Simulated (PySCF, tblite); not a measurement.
# C4H15O2PSi2: geometry, infrared bands and NMR shifts

What infrared bands and NMR shifts should C4H15O2PSi2 (`CC[C@@H](C)O[Si@@H](P)O[SiH3]`) show?

Programs: tblite 0.8.0 and PySCF 2.14.0, with density-fitted response routines of our own. Each step states its level of theory. These are calculated values for one molecule in the gas phase, unless marked as measured. Atoms are numbered from 0 throughout.

**1. The starting structure**

24 atoms, charge 0, multiplicity 1; geometry from: force field or distance geometry start.

Bonds of the start (Å): C0–C1 1.53, C1–C2 1.55, C2–C3 1.54, C2–O4 1.42, O4–Si5 1.66, Si5–P6 2.21, Si5–O7 1.65, O7–Si8 1.65, C0–H9 1.09, C0–H10 1.10, C0–H11 1.09, C1–H12 1.10, C1–H13 1.09, C2–H14 1.09, C3–H15 1.10, C3–H16 1.09, C3–H17 1.08, Si5–H18 1.47, P6–H19 1.41, P6–H20 1.41, Si8–H21 1.49, Si8–H22 1.49, Si8–H23 1.48.

**2. Optimising the geometry with GFN2-xTB**

What the job is given:

```
{"job": {"kind": "relax", "xc": "GFN2-xTB", "basis": "xTB"}, "charge": 0, "multiplicity": 1}
C     -2.081300     0.567900     1.300600
C     -2.311700    -0.034800    -0.087000
C     -1.002500    -0.611800    -0.674500
C     -1.309300    -1.268200    -2.029200
O     -0.102200     0.468400    -0.889600
Si     1.498100     0.298200    -0.503100
P      2.510900     2.176100    -1.081100
O      1.672100     0.068800     1.125500
Si     2.793900    -0.506900     2.191400
H     -1.675300    -0.166900     1.998900
H     -3.045700     0.917800     1.710700
H     -1.415300     1.425100     1.258600
H     -3.064000    -0.831700     0.011900
H     -2.709500     0.737400    -0.738100
H     -0.608600    -1.351600     0.014900
H     -2.036800    -2.086200    -1.896300
H     -0.392700    -1.686600    -2.454400
H     -1.702600    -0.555300    -2.741300
H      2.073600    -0.841200    -1.240700
H      1.591700     3.053000    -0.460400
H      1.937100     2.286400    -2.362100
H      2.250300    -0.404600     3.570100
H      4.042200     0.298200     2.099000
H      3.076000    -1.931900     1.883600
```

The run is started by

```bash
OMP_NUM_THREADS=1 python probes_run.py task.json out
```

The driver reads the jobs from task.json and runs them one after another.

What it wrote:

```text
step      E/eV     max force
  0    -829.46045    1.540
  1    -829.55444    0.680
  2    -829.59315    0.452
  3    -829.61626    0.308
  4    -829.62766    0.285
  5    -829.63705    0.307
  6    -829.64628    0.269
  7    -829.65436    0.261
  8    -829.66019    0.209
  9    -829.66410    0.128
 10    -829.66717    0.134
 11    -829.67024    0.143
 12    -829.67324    0.145
 13    -829.67576    0.112
 14    -829.67753    0.106
 15    -829.67863    0.084
 16    -829.67948    0.075
 17    -829.68042    0.074
 18    -829.68160    0.095
 19    -829.68298    0.105
 20    -829.68427    0.075
 21    -829.68531    0.060
 22    -829.68628    0.084
 23    -829.68740    0.125
 24    -829.68871    0.125
 25    -829.69020    0.090
 26    -829.69202    0.099
 27    -829.69440    0.115
 28    -829.69725    0.141
 29    -829.69984    0.115
 30    -829.70180    0.093
 31    -829.70370    0.108
 32    -829.70601    0.135
 33    -829.70853    0.144
 34    -829.71076    0.115
 35    -829.71257    0.105
 36    -829.71431    0.094
 37    -829.71626    0.121
 38    -829.71726    0.159
 39    -829.71884    0.109
 40    -829.72042    0.062
 41    -829.72147    0.055
 42    -829.72356    0.083
 43    -829.72447    0.070
 44    -829.72530    0.054
 45    -829.72581    0.056
 46    -829.72636    0.087
 47    -829.72686    0.065
 48    -829.72749    0.047
 49    -829.72819    0.057
 50    -829.72894    0.068
 51    -829.72971    0.064
 52    -829.73040    0.054
 53    -829.73098    0.055
 54    -829.73159    0.056
 55    -829.73238    0.061
 56    -829.73334    0.070
 57    -829.73423    0.092
 58    -829.73508    0.071
 59    -829.73577    0.054
 60    -829.73637    0.046
 61    -829.73669    0.044
 62    -829.73703    0.037
 63    -829.73729    0.034
 64    -829.73761    0.034
 65    -829.73796    0.042
 66    -829.73830    0.041
 67    -829.73862    0.033
 68    -829.73896    0.039
 69    -829.73934    0.042
 70    -829.73986    0.047
 71    -829.74059    0.049
 72    -829.74153    0.055
 73    -829.74264    0.080
 74    -829.74354    0.078
 75    -829.74491    0.076
 76    -829.74632    0.077
 77    -829.74792    0.084
 78    -829.74939    0.139
 79    -829.75109    0.130
 80    -829.75234    0.163
 81    -829.75309    0.084
 82    -829.75410    0.072
 83    -829.75480    0.072
 84    -829.75572    0.063
 85    -829.75650    0.058
 86    -829.75750    0.067
 87    -829.75839    0.083
 88    -829.75948    0.111
 89    -829.76070    0.085
 90    -829.76324    0.116
 91    -829.76450    0.109
 92    -829.76619    0.146
 93    -829.76799    0.135
 94    -829.76973    0.176
 95    -829.77173    0.079
 96    -829.77328    0.234
 97    -829.77667    0.101
 98    -829.78042    0.098
 99    -829.78453    0.136
100    -829.78889    0.136
101    -829.79256    0.242
102    -829.79800    0.144
103    -829.80244    0.156
104    -829.80616    0.189
105    -829.80908    0.124
106    -829.81262    0.150
107    -829.81524    0.080
108    -829.81637    0.110
109    -829.81806    0.070
110    -829.82065    0.097
111    -829.82342    0.092
112    -829.82493    0.100
113    -829.82652    0.123
114    -829.82871    0.103
115    -829.83066    0.086
116    -829.83179    0.071
117    -829.83286    0.074
118    -829.83377    0.055
119    -829.83446    0.083
120    -829.83505    0.048
121    -829.83555    0.041
122    -829.83621    0.048
123    -829.83659    0.040
124    -829.83712    0.033
125    -829.83757    0.036
126    -829.83808    0.038
127    -829.83855    0.040
128    -829.83891    0.055
129    -829.83924    0.037
130    -829.83952    0.031
131    -829.83985    0.042
132    -829.84002    0.042
133    -829.84043    0.038
134    -829.84080    0.039
135    -829.84120    0.036
136    -829.84148    0.039
137    -829.84170    0.038
138    -829.84191    0.038
139    -829.84213    0.038
140    -829.84236    0.035
141    -829.84261    0.038
142    -829.84283    0.033
143    -829.84306    0.030
144    -829.84331    0.029
145    -829.84363    0.033
146    -829.84401    0.046
147    -829.84437    0.032
148    -829.84457    0.068
149    -829.84479    0.032
150    -829.84491    0.025
151    -829.84510    0.019
152    -829.84519    0.023
153    -829.84531    0.024
154    -829.84540    0.019
155    -829.84552    0.019
156    -829.84562    0.017
157    -829.84571    0.017
158    -829.84577    0.015
159    -829.84584    0.014
160    -829.84590    0.015
161    -829.84596    0.013
162    -829.84601    0.019
163    -829.84604    0.012
164    -829.84608    0.010
```

The steps of the relaxation: (not every step is listed)

```tsv
step	energy from step 0 (eV)	largest force (eV/Å)
0	0.0000	1.5403
1	-0.0940	0.6799
2	-0.1327	0.4522
3	-0.1558	0.3082
4	-0.1672	0.2855
5	-0.1766	0.3071
6	-0.1858	0.2689
7	-0.1939	0.2610
8	-0.1997	0.2094
23	-0.2269	0.1254
38	-0.2568	0.1593
53	-0.2705	0.0551
68	-0.2785	0.0391
83	-0.2944	0.0715
98	-0.3200	0.0979
113	-0.3661	0.1229
128	-0.3785	0.0551
143	-0.3826	0.0300
158	-0.3853	0.0145
159	-0.3854	0.0144
160	-0.3854	0.0146
161	-0.3855	0.0127
162	-0.3856	0.0186
163	-0.3856	0.0118
164	-0.3856	0.0096
```

Distances of close pairs at the start and the end, largest changes first:

```tsv
bond	before (Å)	after (Å)	change (Å)
O4–Si5	1.655	1.611	-0.044
P6–H19	1.414	1.382	-0.032
O7–Si8	1.651	1.620	-0.031
Si5–O7	1.654	1.623	-0.031
Si8–H22	1.488	1.460	-0.028
P6–H20	1.408	1.383	-0.025
Si8–H23	1.485	1.462	-0.023
Si8–H21	1.486	1.463	-0.023
```

The next job starts from the end point, and lists it.

**3. Harmonic vibrations with GFN2-xTB**

What the job is given:

```
{"job": {"kind": "ir", "xc": "GFN2-xTB", "basis": "xTB"}, "charge": 0, "multiplicity": 1}
C     -1.886874     0.587305     1.487032
C     -2.203895    -0.090646     0.160321
C     -0.942134    -0.629838    -0.517414
C     -1.267125    -1.414167    -1.783276
O     -0.114630     0.464737    -0.837716
Si     1.494176     0.491488    -0.913446
P      1.877500     2.673288    -0.733854
O      2.166131    -0.320039     0.321370
Si     2.335386    -0.651270     1.897837
H     -1.469104    -0.130943     2.189702
H     -2.787712     1.014490     1.921064
H     -1.162439     1.383313     1.333566
H     -2.896273    -0.918952     0.320245
H     -2.673338     0.626589    -0.515123
H     -0.400157    -1.279248     0.184983
H     -1.924722    -2.247574    -1.553097
H     -0.350565    -1.794514    -2.226217
H     -1.755660    -0.761491    -2.502477
H      2.045434    -0.254478    -2.045955
H      1.527637     2.963842    -2.039181
H      3.221201     2.575013    -1.045507
H      1.134187    -0.251539     2.630662
H      3.508285     0.086558     2.357856
H      2.512958    -2.102160     1.916180
```

What it wrote:

```text
mode    cm-1     km/mol
  1     -51.7      0.30
  2      23.4      0.01
  3      41.8      1.95
  4      53.3      0.93
  5      68.6      0.31
  6      83.0      5.80
  7      97.5      2.52
  8     102.9      0.34
  9     139.8      8.17
 10     192.9      0.41
 11     212.3      2.90
 12     214.5      4.95
 13     245.4      3.96
 14     309.7     29.01
 15     373.0     14.26
 16     405.4      2.07
 17     484.6      9.54
 18     494.1      3.01
 19     582.0     11.13
 20     611.0     59.87
 21     623.2     26.12
 22     666.1    244.43
 23     686.4     84.27
 24     714.7     24.94
 25     729.0    179.81
 26     759.2    145.51
 27     770.2    247.48
 28     786.3    226.14
 29     824.6    321.55
 30     849.1     20.92
 31     890.9      9.65
 32     987.6     17.32
 33    1007.4      3.14
 34    1058.7    135.98
 35    1079.8    530.06
 36    1087.9    101.27
 37    1126.5      6.68
 38    1143.3     23.52
 39    1157.0    137.21
 40    1172.7     21.13
 41    1253.2      6.44
 42    1296.8      5.58
 43    1328.0     18.83
 44    1357.2      7.15
 45    1395.1      9.89
 46    1409.8      2.72
 47    1469.0      0.16
 48    1478.7      3.62
 49    1492.8      2.18
 50    1496.5      3.12
 51    1502.0      6.43
 52    2231.2    170.12
 53    2250.0    425.40
 54    2265.7    333.38
 55    2283.0    120.30
 56    2310.6    110.22
 57    2392.8    165.60
 58    2870.0     60.35
 59    2981.1     37.27
 60    2991.5     19.49
 61    3028.5     43.78
 62    3036.8     38.19
 63    3041.3     35.89
 64    3044.1      7.71
 65    3045.4     24.93
 66    3046.4     48.46
```

Which atoms move in the most intense modes:

```tsv
cm⁻¹	km/mol	atoms
666	244.4	H18 52 %, H20 23 %, Si5 14 %
729	179.8	H18 41 %, H19 19 %, Si5 11 %
770	247.5	Si5 15 %, H18 11 %
786	226.1	H21 60 %, H22 21 %, H23 14 %
825	321.6	H23 26 %, H22 24 %, H21 23 %, Si8 13 %
1080	530.1	O7 69 %, Si5 10 %
2250	425.4	H21 75 %, H23 14 %
2266	333.4	H23 72 %, H22 17 %
```

**4. Chemical shifts: PBE0/pcSseg-1**

Same as in step 3 but for these lines:

```diff
@@ -1,2 +1,2 @@
-{"job": {"kind": "ir", "xc": "GFN2-xTB", "basis": "xTB"}, "charge": 0, "multiplicity": 1}
+{"job": {"kind": "nmr", "xc": "PBE0", "basis": "pcSseg-1"}, "charge": 0, "multiplicity": 1}
 C     -1.886874     0.587305     1.487032
```

With the program's defaults for keys left out, this is: GIAO PBE0/pcSseg-1 NMR shielding, non-relativistic, gas phase.

What it wrote:

```text
coarse grid: 20688 points
cycle   1  E = -1231.2913704867  dE =  9.288e-01  |g| = 1.007e+00  |ddm| = 4.290e+00
cycle   2  E = -1231.0255516010  dE =  2.658e-01  |g| = 1.555e+00  |ddm| = 2.166e+00
cycle   3  E = -1231.4749254792  dE = -4.494e-01  |g| = 1.273e-01  |ddm| = 1.531e+00
cycle   4  E = -1231.4779135929  dE = -2.988e-03  |g| = 4.958e-02  |ddm| = 1.485e-01
cycle   5  E = -1231.4784841782  dE = -5.706e-04  |g| = 9.390e-03  |ddm| = 4.568e-02
cycle   6  E = -1231.4784962260  dE = -1.205e-05  |g| = 4.996e-03  |ddm| = 1.077e-02
cycle   7  E = -1231.4785005545  dE = -4.329e-06  |g| = 7.200e-04  |ddm| = 3.987e-03
final grid: 183608 points
cycle   8  E = -1231.5526131855  dE = -4.392e-05  |g| = 1.223e-02  |ddm| = 3.101e-02
cycle   9  E = -1231.5525886045  dE =  2.458e-05  |g| = 1.693e-02  |ddm| = 2.022e-02
cycle  10  E = -1231.5526424268  dE = -5.382e-05  |g| = 1.469e-03  |ddm| = 1.209e-02
cycle  11  E = -1231.5526428885  dE = -4.617e-07  |g| = 1.835e-04  |ddm| = 1.501e-03
cycle  12  E = -1231.5526428955  dE = -6.934e-09  |g| = 6.966e-05  |ddm| = 2.408e-04
cycle  13  E = -1231.5526428964  dE = -9.595e-10  |g| = 2.532e-05  |ddm| = 8.716e-05
converged SCF energy = -1231.5526428964

GIAO shielding tensors (ppm)
atom      isotropic    diamagn.    paramagn.     s11        s22        s33       span
  0 C      172.419     248.744     -76.325    159.861    172.765    184.630     24.769
  1 C      150.115     250.019     -99.904    137.220    142.268    170.856     33.636
  2 C      114.021     244.911    -130.891     85.970    114.308    141.784     55.814
  3 C      161.844     248.430     -86.586    142.739    155.879    186.915     44.176
  4 O      238.607     404.196    -165.588    212.157    227.772    275.892     63.735
  5 Si     371.405     883.362    -511.957    346.771    362.528    404.915     58.144
  6 P      609.246     969.048    -359.802    554.385    628.285    645.068     90.683
  7 O      286.912     402.675    -115.763    232.793    287.982    339.961    107.168
  8 Si     393.266     880.916    -487.649    356.469    362.901    460.430    103.960
  9 H       30.800      32.300      -1.500     26.983     28.842     36.575      9.592
 10 H       30.546      28.973       1.574     25.709     27.619     38.311     12.603
 11 H       29.970      33.196      -3.226     24.884     30.575     34.452      9.568
 12 H       30.335      31.910      -1.575     25.029     29.963     36.013     10.984
 13 H       30.217      32.362      -2.145     26.566     29.524     34.562      7.996
 14 H       27.831      36.231      -8.400     24.648     28.649     30.196      5.548
 15 H       30.719      30.267       0.453     26.348     28.232     37.578     11.230
 16 H       30.119      31.377      -1.258     25.265     29.384     35.709     10.444
 17 H       30.489      30.693      -0.204     27.513     28.363     35.592      8.079
 18 H       25.929      31.023      -5.094     22.695     23.634     31.458      8.763
 19 H       30.697      30.884      -0.187     25.132     28.177     38.781     13.648
 20 H       30.871      29.583       1.288     25.484     27.834     39.295     13.811
 21 H       26.408      32.129      -5.720     22.077     27.103     30.046      7.969
 22 H       26.629      29.013      -2.383     22.812     24.958     32.118      9.306
 23 H       26.610      29.992      -3.382     23.136     24.598     32.096      8.960
```

It took 88 s on 1 thread of Arm Neoverse V1, shared host; peak memory 1.1 GiB.

Shifts follow as δ = σ(reference) − σ, with reference shieldings (ppm) from runs at the same level and on the same kind of geometry: ¹H TMS 31.72, ¹³C TMS 186.9, ²⁹Si TMS 349.2, ¹⁷O H2O 336.1, ³¹P H3PO4 318.4. The references are single molecules in the gas phase, so shifts against H2O, NH3 or PH3 are not on the usual liquid scales. Atoms listed in one row are averaged.

```tsv
atoms	environment	σ (ppm)	δ (ppm)	δ scaled to CDCl3
C2	sp3 CH bonded to O	114.0	72.9	69.2
C1	sp3 CH2	150.1	36.8	34.0
C3	methyl carbon	161.8	25.1	22.6
C0	methyl carbon	172.4	14.5	12.2
H18	hydrogen on a silicon bonded to 2 O, P	25.93	5.79	–
H21, H22, H23	hydrogen on a silicon bonded to O	26.55	5.17	–
H14	hydrogen on an sp3 CH bonded to O	27.83	3.89	3.77
H13	hydrogen on an sp3 CH2	30.22	1.50	1.52
H12	hydrogen on an sp3 CH2	30.34	1.38	1.41
H9, H10, H11	hydrogen on a methyl carbon	30.44	1.28	1.31
H15, H16, H17	hydrogen on a methyl carbon	30.44	1.27	1.31
H19, H20	hydrogen on a phosphorus bonded to Si	30.78	0.93	–
O4	oxygen bonded to C, Si	238.6	97.5	–
O7	oxygen bonded to 2 Si	286.9	49.2	–
Si5	silicon bonded to 2 O, P, H	371.4	-22.2	–
Si8	silicon bonded to O, 3 H	393.3	-44.1	–
P6	phosphorus bonded to Si, 2 H	609.2	-290.9	–
```

The scaled column applies a straight-line fit of computed shieldings to shifts measured in CDCl3 (root-mean-square error 0.16 ppm for H, 1.9 ppm for C).

Charges from the same density, by scheme (e):

```tsv
atoms	Mulliken	IAO	Hirshfeld	ESP fit
C0	-0.27	-0.42	-0.12	-0.28
C1	-0.22	-0.26	-0.07	-0.02
C2	-0.06	0.11	0.06	0.27
C3	-0.20	-0.43	-0.13	-0.71
O4	-0.63	-0.65	-0.21	-0.28
Si5	1.00	1.17	0.41	0.54
P6	-0.27	-0.13	-0.02	-0.37
O7	-0.74	-0.89	-0.30	-0.37
Si8	0.72	0.88	0.39	0.55
```

Mayer bond orders: C0–C1 1.07, C1–C2 1.01, C2–C3 1.05, C2–O4 0.83, O4–Si5 1.00, Si5–P6 0.99, Si5–O7 0.93, O7–Si8 0.91.

Orbitals, density, ELF and potential are computed afterwards from the orbital file.

Frontier orbitals at PBE0/pcSseg-1, with the share of their density that lies nearest to each atom:

```tsv
orbital	energy (eV)	lies on
HOMO	-7.36	P6 56 %; H18 12 %; Si5 9 %
LUMO	0.12	H21, H22, H23 about 14 % each; Si8 13 %; O7 12 %
```

ELF in a plane through or near 6 of the atoms.

Values, 10 rows by 14 columns:
```
0.00 0.00 0.00 0.00 0.00 0.00 0.00 0.00 0.00 0.00 0.00 0.00 0.00 0.00
0.00 0.00 0.00 0.00 0.01 0.07 0.05 0.00 0.00 0.00 0.00 0.00 0.00 0.00
0.00 0.00 0.85 0.83 0.19 0.92 0.88 0.01 0.02 0.00 0.00 0.00 0.00 0.00
0.00 0.09 1.00 1.00 0.84 0.17 0.49 0.00 0.01 0.01 0.09 0.01 0.00 0.00
0.00 0.00 0.55 0.22 0.66 0.77 0.04 0.93 0.72 0.07 0.91 0.39 0.00 0.00
0.00 0.00 0.00 0.21 0.83 0.83 0.10 0.40 0.38 0.26 0.03 0.00 0.00 0.00
0.00 0.00 0.00 0.00 0.18 0.46 0.25 0.07 0.69 0.40 0.33 0.02 0.00 0.00
0.00 0.00 0.00 0.01 0.91 1.00 0.70 0.01 0.30 0.98 0.89 0.01 0.00 0.00
0.00 0.00 0.00 0.00 0.07 0.47 0.07 0.00 0.01 0.10 0.03 0.00 0.00 0.00
0.00 0.00 0.00 0.00 0.00 0.00 0.00 0.00 0.00 0.00 0.00 0.00 0.00 0.00
```
The map spans 12.6 Å across and 10.4 Å up, centred on the molecule. Atoms in the plane (x, y in Å): O7 (-2.0, 0.2), Si8 (-2.3, 1.8), H14 (0.7, 0.4), H17 (2.2, -2.2), H18 (-1.6, -2.2), H22 (-3.7, 2.0).

On the surface of density 0.002 e/bohr³ the electrostatic potential runs from -0.99 V near P6 to 1.12 V near H21.

**5. Results**

| quantity | value |
| --- | --- |
| strongest single infrared mode (GFN2-xTB) | 1080 cm⁻¹, 530 km/mol |
| zero-point energy (GFN2-xTB) | 113.2 kcal/mol |
| ¹³C shifts against TMS (PBE0/pcSseg-1) | 72.9, 36.8, 25.1, 14.5 ppm |
| ¹H shifts against TMS (PBE0/pcSseg-1) | 5.79, 5.17, 3.89, 1.50, 1.38, 1.28, 1.27, 0.93 ppm |
| ¹⁷O shifts against H2O (PBE0/pcSseg-1) | 97.5, 49.2 ppm |
| ²⁹Si shifts against TMS (PBE0/pcSseg-1) | -22.2, -44.1 ppm |
| ³¹P shifts against H3PO4 (PBE0/pcSseg-1) | -290.9 ppm |
| surface potential, least and greatest | -0.99 V and 1.12 V |

**Reading.** Over 164 steps the energy fell by 0.386 eV; of the bonded pairs, O4–Si5 changed most, 1.655 to 1.611 Å. The lowest mode is imaginary (52i cm⁻¹), so the xTB geometry is not a minimum. The strongest single mode, at 1080 cm⁻¹, moves mainly O7. GFN2-xTB is a fitted tight-binding method: band positions and strengths are rough. Its intensities can rank the bands wrongly. C2 (sp3 CH bonded to O) lies farthest downfield among carbon, at 72.9 ppm; deshielded by the electronegative neighbour.
